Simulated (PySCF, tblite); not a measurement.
# C6H12BNO: geometry, infrared bands, NMR shifts, electronic excitations and core binding energies, part 2 of 3

tblite 0.8.0 and PySCF 2.14.0. Atoms count from 0. Earlier steps stand in the parts before.

### 5 NMR shieldings: PBE0/pcSseg-1

Job settings and geometry (Å):

```
{"job": {"kind": "nmr", "xc": "PBE0", "basis": "pcSseg-1"}, "charge": 0, "multiplicity": 1}
B     -2.182507    -1.475336    -0.199988
O     -0.981902    -0.557984     0.438975
C      0.372639    -1.011194     0.219213
C      1.212117     0.254398     0.195685
C      2.531226     0.102137    -0.538009
C      0.232486     1.243488    -0.435898
C     -1.088032     0.860817     0.221990
C     -1.293816     1.525595     1.513601
N     -1.427747     2.084387     2.516871
H     -2.070143    -1.280760    -1.407534
H     -3.190479    -1.008742     0.300619
H     -1.895852    -2.602316     0.161388
H      0.617762    -1.715627     1.024002
H      0.391137    -1.536582    -0.749179
H      1.405359     0.571504     1.235429
H      3.092310     1.047876    -0.535326
H      3.165792    -0.661209    -0.063453
H      2.370200    -0.195077    -1.586402
H      0.495691     2.297087    -0.273907
H      0.153587     1.061852    -1.519395
H     -1.968089     1.027329    -0.415652
```

With the program's defaults for keys left out, this is: GIAO PBE0/pcSseg-1 NMR shielding, non-relativistic, gas phase.

What it wrote:

```text
coarse grid: 17192 points
cycle   1  E = -389.9666693236  dE =  1.079e+00  |g| = 5.973e-01  |ddm| = 3.960e+00
cycle   2  E = -389.7849270318  dE =  1.817e-01  |g| = 1.111e+00  |ddm| = 1.342e+00
cycle   3  E = -390.0452955049  dE = -2.604e-01  |g| = 2.152e-01  |ddm| = 8.947e-01
cycle   4  E = -390.0549738073  dE = -9.678e-03  |g| = 6.374e-02  |ddm| = 1.761e-01
cycle   5  E = -390.0557022166  dE = -7.284e-04  |g| = 2.227e-02  |ddm| = 5.417e-02
cycle   6  E = -390.0557925621  dE = -9.035e-05  |g| = 4.719e-03  |ddm| = 1.600e-02
cycle   7  E = -390.0557969469  dE = -4.385e-06  |g| = 1.223e-03  |ddm| = 5.148e-03
final grid: 165120 points
cycle   8  E = -390.1206136152  dE = -4.297e-05  |g| = 1.433e-02  |ddm| = 3.918e-02
cycle   9  E = -390.1205687548  dE =  4.486e-05  |g| = 2.155e-02  |ddm| = 2.170e-02
cycle  10  E = -390.1206517739  dE = -8.302e-05  |g| = 1.734e-03  |ddm| = 1.355e-02
cycle  11  E = -390.1206524673  dE = -6.934e-07  |g| = 4.409e-04  |ddm| = 1.772e-03
cycle  12  E = -390.1206524929  dE = -2.556e-08  |g| = 2.876e-04  |ddm| = 4.811e-04
cycle  13  E = -390.1206525095  dE = -1.659e-08  |g| = 6.262e-05  |ddm| = 2.036e-04
cycle  14  E = -390.1206525104  dE = -9.038e-10  |g| = 9.778e-06  |ddm| = 6.055e-05
converged SCF energy = -390.1206525104

GIAO shielding tensors (ppm)
atom      isotropic    diamagn.    paramagn.     s11        s22        s33       span
  0 B       99.222     189.860     -90.638     70.838     78.720    148.109     77.271
  1 O      264.080     402.597    -138.517    149.206    302.038    340.996    191.789
  2 C       99.872     248.200    -148.329     52.361     90.107    157.147    104.787
  3 C      148.277     252.500    -104.223    122.472    158.977    163.382     40.910
  4 C      169.309     243.938     -74.629    152.890    167.799    187.238     34.348
  5 C      143.507     250.934    -107.427    116.201    147.016    167.304     51.104
  6 C      108.613     246.798    -138.185     64.486    103.115    158.237     93.751
  7 C       62.632     261.609    -198.977    -58.098    -50.676    296.671    354.769
  8 N      -52.425     339.168    -391.593   -218.290   -207.602    268.617    486.906
  9 H       28.217      30.551      -2.334     24.402     25.557     34.692     10.289
 10 H       27.982      29.320      -1.338     24.900     25.180     33.866      8.965
 11 H       28.102      29.696      -1.594     25.053     25.274     33.980      8.926
 12 H       27.033      31.171      -4.138     23.026     26.538     31.534      8.509
 13 H       28.067      32.404      -4.337     23.111     28.936     32.155      9.043
 14 H       28.795      33.106      -4.311     24.794     28.047     33.544      8.750
 15 H       29.923      27.607       2.317     25.139     27.425     37.206     12.068
 16 H       30.008      27.681       2.327     25.087     27.344     37.594     12.508
 17 H       30.603      28.891       1.711     26.224     28.839     36.745     10.521
 18 H       29.360      31.170      -1.810     25.261     27.384     35.436     10.174
 19 H       29.486      32.183      -2.697     25.472     28.588     34.398      8.925
 20 H       26.807      28.897      -2.090     23.870     25.900     30.651      6.781
```

Wall time 47 s (1 thread of Arm Neoverse V2, shared host); peak memory 1 GiB.

The references, computed at this level on geometries of the same kind, shield at (ppm): 1H TMS 31.27, 13C TMS 184.4, 15N NH3 265.7, 17O H2O 334.6, 11B BF3·OEt2 100.7. Their shielding less the atom's gives the shift. The references are single molecules in the gas phase, so shifts against H2O, NH3, PH3, H3PO4 or CFCl3 are not on the usual liquid scales and can be off by tens of ppm. Atoms listed in one row are averaged.

| atoms | environment | σ (ppm) | δ (ppm) | δ scaled to CDCl3 |
| --- | --- | --- | --- | --- |
| C7 | nitrile carbon | 62.6 | 121.8 | 117.7 |
| C2 | sp3 CH2 bonded to O | 99.9 | 84.5 | 81.6 |
| C6 | sp3 CH bonded to O, α to a nitrile | 108.6 | 75.8 | 73.1 |
| C5 | sp3 CH2 in a ring | 143.5 | 40.9 | 39.2 |
| C3 | sp3 CH in a ring | 148.3 | 36.1 | 34.6 |
| C4 | methyl carbon | 169.3 | 15.1 | 14.2 |
| H20 | hydrogen on an sp3 CH bonded to O, α to a nitrile | 26.81 | 4.46 | 4.44 |
| H12 | hydrogen on an sp3 CH2 bonded to O | 27.03 | 4.23 | 4.23 |
| H13 | hydrogen on an sp3 CH2 bonded to O | 28.07 | 3.20 | 3.25 |
| H9, H10, H11 | hydrogen on a boron bonded to O | 28.10 | 3.17 | – |
| H14 | hydrogen on an sp3 CH in a ring | 28.80 | 2.47 | 2.56 |
| H18 | hydrogen on an sp3 CH2 in a ring | 29.36 | 1.91 | 2.02 |
| H19 | hydrogen on an sp3 CH2 in a ring | 29.49 | 1.78 | 1.90 |
| H15, H16, H17 | hydrogen on a methyl carbon | 30.18 | 1.09 | 1.25 |
| B0 | boron bonded to O, 3 H | 99.2 | 1.5 | – |
| O1 | donor oxygen of a Lewis adduct | 264.1 | 70.5 | – |
| N8 | nitrile nitrogen | -52.4 | 318.1 | – |

The scaled column applies a straight-line fit of computed shieldings to shifts measured in CDCl3 (root-mean-square error 0.21 ppm for H, 2.0 ppm for C).

The run also stored atomic charges by several schemes (e):

| atoms | Mulliken | IAO | Hirshfeld | ESP fit |
| --- | --- | --- | --- | --- |
| B0 | -0.02 | -0.30 | -0.06 | -0.03 |
| O1 | -0.55 | -0.18 | 0.02 | -0.10 |
| C2 | 0.20 | -0.06 | 0.03 | -0.19 |
| C3 | -0.45 | -0.11 | -0.02 | 0.38 |
| C4 | -0.19 | -0.41 | -0.10 | -0.59 |
| C5 | -0.13 | -0.26 | -0.06 | -0.40 |
| C6 | 0.04 | 0.06 | 0.09 | 0.14 |
| C7 | 0.17 | 0.12 | 0.09 | 0.31 |
| N8 | -0.23 | -0.21 | -0.20 | -0.41 |

Mayer bond orders: B0–O1 0.42, O1–C2 0.77, C2–C3 0.99, C3–C4 1.06, C3–C5 0.96, C5–C6 1.05, C6–C7 0.95, C7–N8 3.04, C6–O1 0.77.

Ring of atoms O1, C2, C3, C5, C6: NICS(0) -9.0, NICS(1) -4.2, NICS(1)zz -4.7 ppm (means of both faces).

Orbitals, density, ELF and potential are computed afterwards from the orbital file.

Frontier orbitals at PBE0/pcSseg-1, with the share of their density that lies nearest to each atom:

| orbital | energy (eV) | lies on |
| --- | --- | --- |
| HOMO | -8.01 | H9 44 %; H10 17 %; B0 15 % |
| LUMO | -0.41 | N8 30 %; C7 25 %; C6 12 % |

ELF in a plane through or near 6 of the atoms.

Values, 10 rows by 14 columns:
```
0.00 0.00 0.00 0.00 0.00 0.00 0.00 0.00 0.00 0.00 0.00 0.00 0.00 0.00
0.00 0.00 0.00 0.00 0.00 0.00 0.00 0.01 0.03 0.01 0.00 0.00 0.00 0.00
0.00 0.00 0.00 0.00 0.00 0.01 0.00 0.19 0.44 0.27 0.03 0.00 0.00 0.00
0.00 0.00 0.00 0.00 0.00 0.57 0.64 0.21 0.71 0.27 0.02 0.00 0.00 0.00
0.00 0.00 0.88 0.99 0.15 0.38 0.72 0.78 0.20 0.24 0.04 0.55 0.03 0.00
0.00 0.00 0.35 0.79 0.78 0.79 0.58 0.30 0.84 0.34 0.99 1.00 0.84 0.00
0.00 0.00 0.02 0.26 0.54 0.05 0.91 0.93 0.06 0.29 0.26 0.26 0.04 0.00
0.00 0.00 0.00 0.01 0.01 0.00 0.70 0.51 0.03 0.70 0.71 0.05 0.00 0.00
0.00 0.00 0.00 0.00 0.00 0.00 0.00 0.00 0.00 0.01 0.01 0.00 0.00 0.00
0.00 0.00 0.00 0.00 0.00 0.00 0.00 0.00 0.00 0.00 0.00 0.00 0.00 0.00
```
The map spans 11.9 Å across and 11.3 Å up, centred on the molecule. Atoms in the plane (x, y in Å): B0 (2.4, -1.1), C4 (-2.5, -0.5), C6 (0.9, 1.0), H10 (3.3, -0.4), H13 (-0.2, -1.7), H15 (-3.3, 0.3).

On the surface of density 0.002 e/bohr³ the electrostatic potential runs from -1.48 V near N8 to 1.53 V near H20.

### 6 Ultraviolet spectrum: wB97X-D/def2-SVPD

Settings changed since step 5:

```diff
@@ -1,2 +1,2 @@
-{"job": {"kind": "nmr", "xc": "PBE0", "basis": "pcSseg-1"}, "charge": 0, "multiplicity": 1}
+{"job": {"kind": "uv", "xc": "wB97X-D", "basis": "def2-SVPD", "ip": true}, "charge": 0, "multiplicity": 1}
 B     -2.182507    -1.475336    -0.199988
```

Method: TDDFT wB97X-D/def2-SVPD, vertical, gas phase, core orbitals frozen in the response.

What it wrote:

```text
coarse grid: 17192 points
cycle   1  E = -390.0560199548  dE =  1.354e+00  |g| = 6.659e-01  |ddm| = 7.205e+00
cycle   2  E = -389.9718719078  dE =  8.415e-02  |g| = 9.696e-01  |ddm| = 2.398e+00
cycle   3  E = -390.1678914965  dE = -1.960e-01  |g| = 1.040e-01  |ddm| = 1.410e+00
cycle   4  E = -390.1697440863  dE = -1.853e-03  |g| = 5.930e-02  |ddm| = 2.906e-01
cycle   5  E = -390.1704263913  dE = -6.823e-04  |g| = 1.384e-02  |ddm| = 1.089e-01
cycle   6  E = -390.1704634076  dE = -3.702e-05  |g| = 3.557e-03  |ddm| = 2.662e-02
cycle   7  E = -390.1704666815  dE = -3.274e-06  |g| = 6.898e-04  |ddm| = 1.228e-02
final grid: 165120 points
cycle   8  E = -390.2376002792  dE = -1.125e-04  |g| = 5.892e-03  |ddm| = 2.449e-01
cycle   9  E = -390.2375976279  dE =  2.651e-06  |g| = 7.486e-03  |ddm| = 2.930e-02
cycle  10  E = -390.2376086534  dE = -1.103e-05  |g| = 1.188e-03  |ddm| = 1.099e-02
cycle  11  E = -390.2376089096  dE = -2.562e-07  |g| = 6.427e-04  |ddm| = 3.655e-03
cycle  12  E = -390.2376090006  dE = -9.094e-08  |g| = 1.600e-04  |ddm| = 1.555e-03
cycle  13  E = -390.2376090062  dE = -5.592e-09  |g| = 3.057e-05  |ddm| = 3.913e-04
cycle  14  E = -390.2376090065  dE = -3.856e-10  |g| = 1.153e-05  |ddm| = 1.778e-04
converged SCF energy = -390.2376090065

Static polarisability (au): isotropic 93.829, principal 82.417 95.259 103.810

Singlet excitations
state   eV       nm        f      main configurations
  1   7.1913    172.4   0.00101   H->L 0.73, H->L+1 0.11
  2   7.3397    168.9   0.00014   H-3->L 0.42, H-1->L 0.13, H-2->L 0.13
  3   7.6607    161.8   0.00343   H-1->L 0.63, H-1->L+1 0.10
  4   7.7875    159.2   0.03891   H->L+1 0.52, H->L 0.09
  5   7.9150    156.6   0.01189   H-4->L 0.22, H-3->L+2 0.11, H-2->L 0.09
  6   8.0889    153.3   0.00684   H-4->L+2 0.16, H-2->L+2 0.13, H-4->L+1 0.10
  7   8.2439    150.4   0.03658   H-1->L+1 0.41, H->L+2 0.14, H-1->L 0.09
  8   8.3397    148.7   0.07606   H->L+2 0.34, H->L+3 0.14, H-1->L+1 0.13
  9   8.4996    145.9   0.00053   H->L+6 0.23, H-2->L 0.20, H-4->L 0.18
 10   8.6293    143.7   0.00949   H-1->L+2 0.52, H-1->L+3 0.13, H-1->L+4 0.10

Triplet excitations (Tamm-Dancoff, eV): 6.2300 6.7704 6.9024 6.9992
Vertical ionisation energy (delta-SCF) = 10.3952 eV
```

Run time: 5.5 min. Hardware: 1 thread of Arm Neoverse V2, shared host; peak memory 1.5 GiB.

The orbitals next to the gap, with their largest atomic shares:

| orbital | eV | atoms |
| --- | --- | --- |
| HOMO−3 | -11.87 | N8 30 %, C7 22 %, C5 9 % |
| HOMO−2 | -11.80 | O1 22 %, N8 18 %, C7 14 % |
| HOMO−1 | -10.26 | B0 42 %, H11 24 %, H10 20 % |
| HOMO | -9.98 | B0 37 %, H9 26 %, O1 15 % |
| LUMO | 1.37 | N8 28 %, C7 24 %, C6 13 % |
| LUMO+1 | 1.66 | C7 12 %, N8 11 %, C5 10 % |
| LUMO+2 | 2.09 | C7 21 %, N8 20 %, H14 7 % |

With each of the 10 states as a Gaussian band of 0.4 eV half-width at 1/e, the curve within the window shown has maxima at 150 nm (ε 5,500) L/(mol cm). Beyond the last state computed it falls off for lack of states. The curve at chosen wavelengths:

nm, ε (L/mol/cm) and a bar:
```
      139        660 ####
      141       1366 #######
      143       2402 #############
      145       3610 ####################
      147       4690 ##########################
      149       5347 #############################
      151       5466 ##############################
      153       5143 ############################
      155       4576 #########################
      157       3931 ######################
      159       3281 ##################
      161       2645 ###############
      163       2035 ###########
      164       1749 ##########
      166       1236 #######
      168        824 ####
      170        521 ###
      172        316 ##
      174        188 #
      176        111 #
      178         66 
      180         40 
      182         24 
      184         15 
      186          9 
      188          5
```

Leading natural transition orbitals of singlet state 8: the hole lies on H9, H10 about 32 % each; B0 15 %; O1 11 %; the particle on C7 16 %; N8 15 %; H10 15 %.

Leading natural transition orbitals of singlet state 1: the hole lies on H9 36 %; O1 17 %; H10 16 %; the particle on N8 22 %; C7 19 %; C6 13 %.

Ground-state properties from the same run:

| property | computed |
| --- | --- |
| dipole moment (D) | 6.03 |
| polarisability (Å³) | 13.90 |
| HOMO–LUMO gap (eV) | 11.36 |
| −ε(HOMO) (eV) | 9.98 |

### 7 Nuclear shieldings: PBE/pcSseg-1

Settings changed since step 6:

```diff
@@ -1,2 +1,2 @@
-{"job": {"kind": "uv", "xc": "wB97X-D", "basis": "def2-SVPD", "ip": true}, "charge": 0, "multiplicity": 1}
+{"job": {"kind": "nmr", "xc": "PBE", "basis": "pcSseg-1", "pop": false}, "charge": 0, "multiplicity": 1}
 B     -2.182507    -1.475336    -0.199988
```

Level: GIAO PBE/pcSseg-1 NMR shielding, non-relativistic, gas phase.

What it wrote:

```text
coarse grid: 17192 points
cycle   1  E = -389.8689291462  dE =  8.113e-01  |g| = 6.943e-01  |ddm| = 4.045e+00
cycle   2  E = -389.4909403522  dE =  3.780e-01  |g| = 1.467e+00  |ddm| = 1.958e+00
cycle   3  E = -389.9361547703  dE = -4.452e-01  |g| = 5.027e-01  |ddm| = 1.408e+00
cycle   4  E = -389.9923406146  dE = -5.619e-02  |g| = 9.812e-02  |ddm| = 3.794e-01
cycle   5  E = -389.9940098277  dE = -1.669e-03  |g| = 4.639e-02  |ddm| = 1.089e-01
cycle   6  E = -389.9943849334  dE = -3.751e-04  |g| = 1.233e-02  |ddm| = 3.409e-02
cycle   7  E = -389.9944138840  dE = -2.895e-05  |g| = 3.917e-03  |ddm| = 1.423e-02
cycle   8  E = -389.9944178603  dE = -3.976e-06  |g| = 5.775e-04  |ddm| = 4.550e-03
final grid: 165120 points
cycle   9  E = -390.0827143491  dE = -3.573e-05  |g| = 2.249e-02  |ddm| = 5.476e-02
cycle  10  E = -390.0824518458  dE =  2.625e-04  |g| = 4.422e-02  |ddm| = 4.103e-02
cycle  11  E = -390.0828062608  dE = -3.544e-04  |g| = 5.434e-03  |ddm| = 2.907e-02
cycle  12  E = -390.0828124945  dE = -6.234e-06  |g| = 2.132e-03  |ddm| = 5.545e-03
cycle  13  E = -390.0828134343  dE = -9.398e-07  |g| = 4.823e-04  |ddm| = 1.681e-03
cycle  14  E = -390.0828134819  dE = -4.753e-08  |g| = 1.164e-04  |ddm| = 4.038e-04
cycle  15  E = -390.0828134851  dE = -3.238e-09  |g| = 2.343e-05  |ddm| = 1.264e-04
cycle  16  E = -390.0828134852  dE = -1.271e-10  |g| = 8.331e-06  |ddm| = 2.607e-05
converged SCF energy = -390.0828134852

GIAO shielding tensors (ppm)
atom      isotropic    diamagn.    paramagn.     s11        s22        s33       span
  0 B       93.651     191.378     -97.727     63.539     72.070    145.345     81.805
  1 O      247.179     401.204    -154.026    127.831    288.161    325.545    197.715
  2 C       92.442     249.043    -156.601     43.969     81.840    151.516    107.547
  3 C      140.971     252.628    -111.657    114.305    152.037    156.573     42.268
  4 C      164.598     244.074     -79.477    146.914    163.048    183.830     36.916
  5 C      136.999     251.195    -114.196    108.591    139.766    162.641     54.050
  6 C      100.938     248.341    -147.403     56.093     94.365    152.357     96.265
  7 C       61.475     261.098    -199.623    -57.486    -49.531    291.442    348.928
  8 N      -49.836     340.653    -390.489   -212.108   -202.063    264.664    476.772
  9 H       27.967      30.800      -2.834     23.900     25.490     34.509     10.609
 10 H       27.784      29.364      -1.580     24.536     25.115     33.702      9.166
 11 H       27.909      29.771      -1.862     24.678     25.272     33.778      9.100
 12 H       26.911      31.345      -4.433     23.195     26.549     30.991      7.796
 13 H       27.962      32.742      -4.781     23.237     28.844     31.804      8.566
 14 H       28.590      33.214      -4.624     24.832     27.981     32.957      8.125
 15 H       29.866      27.602       2.264     25.336     27.458     36.804     11.468
 16 H       29.939      27.720       2.219     25.247     27.382     37.189     11.942
 17 H       30.550      29.159       1.391     26.445     28.852     36.353      9.908
 18 H       29.249      31.170      -1.921     25.387     27.463     34.896      9.509
 19 H       29.360      32.383      -3.024     25.570     28.716     33.793      8.222
 20 H       26.652      29.166      -2.515     23.901     25.957     30.097      6.195
```

Run time: 53 s. Hardware: 1 thread of Arm Neoverse V2, shared host; peak memory 0.91 GiB.

In short: δ C7 118.6, C2 87.6, C6 79.1, C5 43.0, H20 4.55, H12 4.29 ppm.

(Part 2 of 3 ends here.)
